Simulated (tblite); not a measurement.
# C7H10OSi: the cost of one run

Computed with tblite 0.8.0 and PySCF 2.14.0, with density-fitted response routines of our own, on a single molecule in the gas phase. Atoms count from 0, in the outputs and in this text.

**1. The starting structure**

19 atoms, charge 0, multiplicity 1; geometry from: force field or distance geometry start.

Bonds of the start (Å): C0–C1 1.20, C1–C2 1.47, C2–C3 1.52, C3–C4 1.36, C4–C5 1.51, C5–Si6 1.93, Si6–O7 1.68, O7–C8 1.41, Si6–C2 1.95, C0–H9 1.07, C2–H10 1.10, C3–H11 1.08, C4–H12 1.09, C5–H13 1.09, C5–H14 1.10, Si6–H15 1.47, C8–H16 1.10, C8–H17 1.09, C8–H18 1.10.

**2. Optimising the geometry with GFN2-xTB**

What the job is given:

```
{"job": {"kind": "relax", "xc": "GFN2-xTB", "basis": "xTB"}, "charge": 0, "multiplicity": 1}
C     -0.885700     2.676000     1.153700
C     -0.914100     1.717200     0.430700
C     -0.931700     0.532200    -0.438700
C     -2.105300    -0.359700    -0.077000
C     -1.860600    -1.642300     0.300200
C     -0.434500    -2.128700     0.315200
Si     0.622300    -0.626000    -0.272400
O      1.779800    -0.140300     0.840300
C      2.713000     0.846800     0.450400
H     -0.887700     3.529600     1.799100
H     -1.028200     0.831200    -1.494400
H     -3.119900     0.023000    -0.099500
H     -2.666300    -2.316300     0.580400
H     -0.291400    -2.973200    -0.366800
H     -0.144400    -2.413200     1.333100
H      1.239700    -0.889600    -1.583500
H      3.366800     1.051400     1.304700
H      3.329600     0.499100    -0.383700
H      2.208900     1.791900     0.189500
```

The run is started by

```sh
$ OMP_NUM_THREADS=1 python probes_run.py task.json out
```

This one command runs all jobs of the session in turn.

Q: Estimate the wall time and peak memory of this first job on 1 thread of AMD EPYC, shared host.

About 2.3 s, with a peak of 0.18 GiB.
